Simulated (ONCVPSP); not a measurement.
**An ONCV potential for fluorine, from input to tests**

Do these settings give a usable potential? It is generated, then checked for transferability, scattering, ghosts and hardness.

Method: ONCVPSP 4.0.1.1 (patched build), PBE, scalar-relativistic.

## 1. The atom and the settings

Typed settings, in words:

- element: fluorine (F, Z = 9)
- type: optimised norm-conserving Vanderbilt (ONCV)
- frozen core: [He]
- valence charge: 7
- reference configuration: 2s1.5 2p5.5
- partial waves: 2s: rc 0.75 bohr, ncon 4, nbas 8, qcut 9.1 1/bohr, 3 projectors, debl 3.9 Ha; 2p: rc 1.55 bohr, ncon 4, nbas 7, qcut 7.4 1/bohr, 2 projectors, debl 2.4 Ha; d scattering state at 0.12 Ha: rc 1.55 bohr, ncon 3, nbas 7, qcut 5.6 1/bohr, 3 projectors, debl 0.5 Ha
- local potential: polynomial inside 0.75 bohr (lpopt 3, dvloc0 4 Ha)
- core correction: Teter function, fcfact 3.5, rcfact 1.25

An earlier all-electron run gives the scale for the radii.

All-electron outer shells of the reference configuration (PBE, scalar-relativistic, ld1.x):

| shell | level (eV) | outermost node (bohr) | outermost maximum (bohr) |
| --- | --- | --- | --- |
| 1s | -663.69 | – | 0.11 |
| 2s | -30.14 | 0.24 | 0.76 |
| 2p | -11.33 | – | 0.71 |

## 2. Generating the potential

Contents of F.dat:

```
# ATOM AND REFERENCE CONFIGURATION
# atsym  z   nc   nv     iexc    psfile
  F 9.00    1    2        4      upf
#
#   n    l    f
    1    0    2.00
    2    0    1.50
    2    1    5.50
#
# PSEUDOPOTENTIAL AND OPTIMIZATION
# lmax
    2
#
#   l,   rc,      ep,       ncon, nbas, qcut
    0    0.75    0.00    4    8    9.10
    1    1.55    0.00    4    7    7.40
    2    1.55    0.12    3    7    5.60
#
# LOCAL POTENTIAL
# lloc, lpopt,  rc(5),   dvloc0
    4    3    0.75    4.00
#
# VANDERBILT-KLEINMAN-BYLANDER PROJECTORs
# l, nproj, debl
    0    3    3.90
    1    2    2.40
    2    3    0.50
#
# MODEL CORE CHARGE
# icmod, fcfact, rcfact
    3    3.50    1.25
#
# LOG DERIVATIVE ANALYSIS
# epsh1, epsh2, depsh
   -3.00    5.00    0.02
#
# OUTPUT GRID
# rlmax, drl
    6.00    0.01
#
# TEST CONFIGURATIONS
# ncnf
    4
# nvcnf
#   n    l    f
    2
    2    0    2.00
    2    1    5.00
#
    2
    2    0    2.00
    2    1    4.00
#
    2
    2    0    2.00
    2    1    3.00
#
    2
    2    0    1.00
    2    1    5.00
#
```

Started as:

```
$ oncvpsp.x < F.dat > F.out
```

Output in F.out (without the consistency checks and plot data):

```text
ONCVPSP  (Optimized Norm-Conservinng Vanderbilt PSeudopotential)
scalar-relativistic version 4.0.1.1, modified

#   n    l    f        energy (Ha)
    1    0    2.00    -2.4390256E+01
    2    0    1.50    -1.1077104E+00
    2    1    5.50    -4.1632451E-01

Reference configufation results
  iterations    21
  all-electron total energy (Ha)   -9.93989050D+01

Begin loop to  construct optimized pseudo wave functions
and semi-local pseudopoentials for all angular momenta

   Wellstate for l =  0  n =  4
     eigenvalue =   2.7923
     asymptotic potential =   3.2923
     half-point radius =  2.6602

   Wellstate for l =  0  n =  5
     eigenvalue =   6.6923
     asymptotic potential =   7.1923
     half-point radius =  2.3714

Calculating optimized projector #   1

 for l=   0

    Fraction of norm inside rc  0.325201
    Optimizing pswf for qcut=   9.07 a_B^-1,  ecut=  41.16 Ha
    Residual kinetic energy error=  3.09D-03 Ha

    Energy error per electron        Cutoff
         Ha          eV             Ha
         0.01000     0.27211       32.89
         0.00100     0.02721       82.77
         0.00010     0.00272      282.20
         0.00001     0.00027      330.69

Calculating optimized projector #   2

 for l=   0

    Fraction of norm inside rc  0.049226
    Optimizing pswf for qcut=   9.07 a_B^-1,  ecut=  41.16 Ha
    Residual kinetic energy error=  1.22D-03 Ha

    Energy error per electron        Cutoff
         Ha          eV             Ha
         0.01000     0.27211       26.39
         0.00100     0.02721       42.54
         0.00010     0.00272      131.96
         0.00001     0.00027      386.73

Calculating optimized projector #   3

 for l=   0

    Fraction of norm inside rc  0.035689
    Optimizing pswf for qcut=   9.07 a_B^-1,  ecut=  41.16 Ha
    Residual kinetic energy error=  2.67D-03 Ha

    Energy error per electron        Cutoff
         Ha          eV             Ha
         0.01000     0.27211       31.40
         0.00100     0.02721       49.93
         0.00010     0.00272      170.71
         0.00001     0.00027      393.03

   Wellstate for l =  1  n =  4
     eigenvalue =   1.9837
     asymptotic potential =   2.4837
     half-point radius =  3.4419

Calculating optimized projector #   1

 for l=   1

    Fraction of norm inside rc  0.804354
    Optimizing pswf for qcut=   7.40 a_B^-1,  ecut=  27.35 Ha
    Residual kinetic energy error=  2.57D-04 Ha

    Energy error per electron        Cutoff
         Ha          eV             Ha
         0.01000     0.27211       20.04
         0.00100     0.02721       24.76
         0.00010     0.00272       39.67
         0.00001     0.00027       64.77

Calculating optimized projector #   2

 for l=   1

    Fraction of norm inside rc  0.123450
    Optimizing pswf for qcut=   7.40 a_B^-1,  ecut=  27.35 Ha
    Residual kinetic energy error=  1.07D-03 Ha

    Energy error per electron        Cutoff
         Ha          eV             Ha
         0.01000     0.27211       21.39
         0.00100     0.02721       27.60
         0.00010     0.00272       67.98
         0.00001     0.00027       84.01

   Wellstate for l =  2  n =  3
     eigenvalue =   0.1200
     asymptotic potential =   0.6200
     half-point radius = 17.6853

   Wellstate for l =  2  n =  4
     eigenvalue =   0.6200
     asymptotic potential =   1.1200
     half-point radius =  7.9190

   Wellstate for l =  2  n =  5
     eigenvalue =   1.1200
     asymptotic potential =   1.6200
     half-point radius =  7.3578

Calculating optimized projector #   1

 for l=   2

    Fraction of norm inside rc  0.000357
    Optimizing pswf for qcut=   5.59 a_B^-1,  ecut=  15.61 Ha
    Residual kinetic energy error=  2.08D-07 Ha

    Energy error per electron        Cutoff
         Ha          eV             Ha
         0.01000     0.27211        0.24
         0.00100     0.02721        0.58
         0.00010     0.00272        2.30
         0.00001     0.00027        7.00

Calculating optimized projector #   2

 for l=   2

    Fraction of norm inside rc  0.019068
    Optimizing pswf for qcut=   5.59 a_B^-1,  ecut=  15.61 Ha
    Residual kinetic energy error=  1.78D-05 Ha

    Energy error per electron        Cutoff
         Ha          eV             Ha
         0.01000     0.27211        2.10
         0.00100     0.02721        6.64
         0.00010     0.00272       12.08
         0.00001     0.00027       16.89

Calculating optimized projector #   3

 for l=   2

    Fraction of norm inside rc  0.047141
    Optimizing pswf for qcut=   5.59 a_B^-1,  ecut=  15.61 Ha
    Residual kinetic energy error=  8.02D-05 Ha

    Energy error per electron        Cutoff
         Ha          eV             Ha
         0.01000     0.27211        4.59
         0.00100     0.02721       10.10
         0.00010     0.00272       15.10
         0.00001     0.00027       25.64

Construct Vanderbilt / Kleinmman-Bylander projectors

B matrix Hermiticity error, ll=   0
   1   2   -2.5290E-04
   1   3    5.3775E-04
   2   3    1.3336E-04

  Orthonormal projector coefficients -1.3195E+03  1.1991E+01  2.5020E+00

B matrix Hermiticity error, ll=   1
   1   2   -1.0995E-04

  Orthonormal projector coefficients -4.0712E+00 -1.4832E+00

B matrix Hermiticity error, ll=   2
   1   2    8.1585E-08
   1   3   -3.0962E-07
   2   3    1.3385E-06

  Orthonormal projector coefficients -8.7563E+01 -3.6168E+00 -1.3636E+00

Model core correction analysis
  based on d2Exc/dn_idn_j

d2excae - all-electron derivatives

   -5.535539D-02   -4.719275D-02
   -4.719448D-02   -4.542778D-02

d2excps - pseudofunction derivatives with no core correction

   -5.344469D-02   -4.850674D-02
   -4.850766D-02   -4.538089D-02

rms 2nd derivative error    1.332668E-03

rmatch, rhocmatch    0.3499   12.8164

Teter function model core charge with specified parameters

d2excps - pseudofunction derivatives with core correction

   -5.247197D-02   -4.834465D-02
   -4.834529D-02   -4.550629D-02

rms 2nd derivative error    1.656164E-03

Pseudoatom total energy  -23.105044

Diagnostic tests using Vanderbilt-Kleinman-Bylander pseudopotentials
  1 or more projectors used as specified by nproj input data

   l    rcore       rmatch      e in        delta e   norm test  slope test

   0   0.7525286   0.7753770  -1.1077104  -0.0000265   1.0000640   1.0006787
   0   0.7525286   0.7753770   2.7922896   0.0000604   1.0003180   1.0003180
   0   0.7525286   0.7753770   6.6922896   0.0000718   1.0005023   1.0005023

   1   1.5519534   1.5990740  -0.4163245  -0.0000023   1.0000446   1.0000517
   1   1.5519534   1.5990740   1.9836755   0.0000259   1.0000851   1.0000851

   2   1.5519534   1.5990740   0.1200000  -0.0001024   1.0000363   1.0000363
   2   1.5519534   1.5990740   0.6200000  -0.0001051   1.0000343   1.0000343
   2   1.5519534   1.5990740   1.1200000  -0.0000927   1.0000351   1.0000351

 Testing for bound ghosts
   n   l    E NL Schr. Eq   E Basis Diag.   E Cutoff

       0                    -1018.464515    612.63  WARNING - GHOST(-)
   1   0       -1.107737       -1.034000    612.63

   2   1       -0.416327       -0.414951     92.31

       2                       -9.106984    141.40  WARNING - GHOST(-)

 Testing for highly-localized positive-energy ghosts
       l    <radius>/rc     E Basis Diag.   E Cutoff

Test configuration 0

   n   l     f        eae           eps        diff
   1   0  2.0000  -24.39025592
   2   0  1.5000   -1.10771039   -1.10773694   -2.65D-05
   2   1  5.5000   -0.41632451   -0.41632684   -2.33D-06

    Total energies and differences
      AE_ref= -9.93989050D+01  AE_tst= -9.93989050D+01  dif=  0.00D+00
      PS_ref= -2.31050435D+01  PS_tst= -2.31050435D+01  dif=  0.00D+00
      PSP excitation error=  0.00D+00

Test configuration 1

   n   l     f        eae           eps        diff
   1   0  2.0000  -24.37853201
   2   0  2.0000   -1.09878951   -1.09694776    1.84D-03
   2   1  5.0000   -0.40834358   -0.40650594    1.84D-03

    Total energies and differences
      AE_ref= -9.93989050D+01  AE_tst= -9.97443626D+01  dif= -3.45D-01
      PS_ref= -2.31050435D+01  PS_tst= -2.34505089D+01  dif= -3.45D-01
      PSP excitation error=  7.79D-06

Test configuration 2

   n   l     f        eae           eps        diff
   1   0  2.0000  -25.14104769
   2   0  2.0000   -1.74146106   -1.73704318    4.42D-03
   2   1  4.0000   -1.04032161   -1.02897660    1.13D-02

    Total energies and differences
      AE_ref= -9.93989050D+01  AE_tst= -9.90317940D+01  dif=  3.67D-01
      PS_ref= -2.31050435D+01  PS_tst= -2.27435398D+01  dif=  3.62D-01
      PSP excitation error=  5.61D-03

Test configuration 3

   n   l     f        eae           eps        diff
   1   0  2.0000  -26.10145694
   2   0  2.0000   -2.49865894   -2.48442214    1.42D-02
   2   1  3.0000   -1.80083139   -1.76453733    3.63D-02

    Total energies and differences
      AE_ref= -9.93989050D+01  AE_tst= -9.76211871D+01  dif=  1.78D+00
      PS_ref= -2.31050435D+01  PS_tst= -2.13550565D+01  dif=  1.75D+00
      PSP excitation error=  2.77D-02

Test configuration 4

   n   l     f        eae           eps        diff
   1   0  2.0000  -25.14260214
   2   0  1.0000   -1.74771231   -1.75224310   -4.53D-03
   2   1  5.0000   -1.04486635   -1.04339674    1.47D-03

    Total energies and differences
      AE_ref= -9.93989050D+01  AE_tst= -9.83297974D+01  dif=  1.07D+00
      PS_ref= -2.31050435D+01  PS_tst= -2.20350780D+01  dif=  1.07D+00
      PSP excitation error= -8.58D-04
```

Run time: 5.8 s. Hardware: 1 thread of Neoverse-N1, shared host.

All-electron and pseudo partial waves u(r) = r·R(r), from the program's wave files:

```csv
r (bohr),2s AE,2s PS,2p AE,2p PS
0.078,-0.4458,0.0949,0.0927,0.0278
0.155,-0.3353,0.1958,0.2672,0.1058
0.232,-0.0466,0.3150,0.4464,0.2247
0.310,0.2656,0.4540,0.6020,0.3720
0.388,0.5344,0.5987,0.7230,0.5294
0.465,0.7384,0.7390,0.8091,0.6782
0.542,0.8811,0.8683,0.8651,0.8068
0.620,0.9707,0.9660,0.8963,0.9062
0.698,1.0154,1.0151,0.9067,0.9690
0.775,1.0257,1.0256,0.9016,0.9947
0.852,1.0112,1.0111,0.8851,0.9881
0.930,0.9785,0.9784,0.8600,0.9554
1.008,0.9337,0.9336,0.8292,0.9054
1.085,0.8820,0.8820,0.7952,0.8482
1.162,0.8263,0.8262,0.7590,0.7904
1.240,0.7681,0.7681,0.7213,0.7363
1.318,0.7101,0.7100,0.6833,0.6887
1.395,0.6541,0.6541,0.6462,0.6474
1.472,0.6003,0.6003,0.6099,0.6100
1.550,0.5486,0.5486,0.5742,0.5742
1.628,0.5000,0.4999,0.5399,0.5399
1.705,0.4551,0.4551,0.5074,0.5074
1.782,0.4135,0.4135,0.4765,0.4764
1.860,0.3747,0.3746,0.4467,0.4467
1.938,0.3389,0.3389,0.4185,0.4184
2.015,0.3066,0.3066,0.3921,0.3921
```

Densities times 4π (e/bohr³); a dash where the program caps the true core:

| r (bohr) | pseudo valence | true core | model core |
| --- | --- | --- | --- |
| 0.078 | 2.915 | – | 40.54 |
| 0.232 | 7.921 | – | 17.96 |
| 0.388 | 13.81 | 6.859 | 2.936 |
| 0.542 | 16.04 | 0.5576 | 0.09837 |
| 0.698 | 13.77 | 0.04603 | 0.0006986 |
| 0.852 | 9.511 | 0.004042 | 2.043e-05 |
| 1.008 | 5.725 | 0.0003551 | 2.494e-05 |
| 1.162 | 3.304 | 3.311e-05 | 4.069e-06 |
| 1.318 | 1.937 | 3.061e-06 | 0 |
| 1.472 | 1.194 | 3e-07 | 0 |
| 1.628 | 0.7463 | 0 | 0 |
| 1.782 | 0.474 | 0 | 0 |
| 1.938 | 0.3023 | 0 | 0 |

## 3. Transferability, from the output's test configurations

The tests as a table, with energies relative to 2s1.5 2p5.5.

| valence configuration | charge | ΔE all-electron (eV) | error AE − PS (meV) |
| --- | --- | --- | --- |
| 2s2 2p5 | 0 | -9.400 | +0.2 |
| 2s2 2p4 | +1 | 9.990 | +153 |
| 2s2 2p3 | +2 | 48.373 | +754 |
| 2s1 2p5 | +1 | 29.092 | -23 |

## 4. Does it scatter like the atom?

Taken from the files of the generation run. The phase is arctan(r·R′/R) of the radial function R, unwrapped, with energies in Ha. A pole is an energy at which the radial function vanishes at the test radius. The pseudo phase is shifted by a multiple of π to meet the all-electron one at the reference energy. Levels narrower than the energy grid can be missing from the poles. The last column is the largest difference on the grid between −0.5 and +0.5 Ha.

```tsv
channel	radius (bohr)	reference (Ha)	poles AE	poles PS	window around the reference with phases within 0.05 rad (Ha)	largest difference near zero (rad)
s	0.76	-1.11	none	none	the whole range	0.000
p	1.57	-0.42	0.12	0.12	the whole range	0.000
d	1.57	0.12	4.41	4.41	the whole range	0.000
```

Phases (rad) along the scan:

```
E (Ha)    p AE    p PS    d AE    d PS
 -2.98   1.196   1.196   1.276   1.276
 -2.54   1.143   1.143   1.253   1.253
 -2.10   1.061   1.061   1.225   1.225
 -1.66   0.914   0.914   1.189   1.189
 -1.22   0.567   0.567   1.142   1.142
 -0.78  -0.391  -0.391   1.078   1.078
 -0.34  -1.243  -1.243   0.983   0.983
  0.10  -1.563  -1.563   0.835   0.835
  0.54  -1.746  -1.746   0.583   0.583
  0.98  -1.914  -1.914   0.145   0.145
  1.42  -2.142  -2.142  -0.431  -0.431
  1.86  -2.558  -2.558  -0.877  -0.877
  2.30  -3.286  -3.286  -1.139  -1.139
  2.74  -3.910  -3.909  -1.294  -1.294
  3.18  -4.222  -4.221  -1.396  -1.396
  3.62  -4.385  -4.383  -1.470  -1.470
  4.06  -4.483  -4.481  -1.529  -1.529
  4.50  -4.550  -4.547  -1.581  -1.581
  4.94  -4.600  -4.596  -1.631  -1.631
```

## 5. Convergence and ghost test

From the same output: the cutoffs (Ha) at which the residual kinetic energy of the hardest occupied pseudo-wave falls to 1 and 0.1 mHa per electron are 83 Ha and 282 Ha.

The program's own ghost test: GHOST(-) flagged for s at -27713.8 eV, d at -247.8 eV; no localised positive-energy state flagged.

Cutoff (Ha) at which the first wave of each channel reaches a given error (Ha per electron):

| error | s | p | d |
| --- | --- | --- | --- |
| 1.0e-02 | 32.9 | 20.0 | 0.2 |
| 3.2e-03 | 41.0 | 22.4 | 0.4 |
| 1.0e-03 | 82.8 | 24.8 | 0.6 |
| 3.2e-04 | 234.1 | 27.2 | 1.0 |
| 1.0e-04 | 282.2 | 39.7 | 2.3 |
| 3.2e-05 | 308.4 | 58.5 | 4.5 |
| 1.0e-05 | 330.7 | 64.8 | 7.0 |

## 6. Outcome

```
                                                quantity                               value
  cutoffs for 1 and 0.1 mHa per electron, occupied waves                    83 Ha and 282 Ha
                                            bound ghosts  s at -27713.83 eV, d at -247.81 eV
                                          GHOST(+) flags                  none at low energy
                            largest test error (AE − PS)               +754 meV, for 2s2 2p3
largest phase difference near zero energy, channels read                           0.000 rad
 rms error of d²Exc/dn², without and with the model core                   1.33 and 1.66 mHa
```

A bound ghost (s, d) makes it unfit for use: electrons can fall into a state that the atom doesn't have. By total energies transferability is poor: the largest error is 754 meV on 48.4 eV, for 2s2 2p3. That test lies far up in energy; among those under 40 eV, nearer to bonding, the largest error is 153 meV. By its cutoff, 83 Ha for the looser tolerance, it is very hard. The tighter tolerance needs 282 Ha, and converged work needs a cutoff nearer that. At the looser tolerance the 2s wave is the slowest; 2p needs 25 Ha. Near zero energy the phases of the channels with partial waves agree within 0.001 rad.
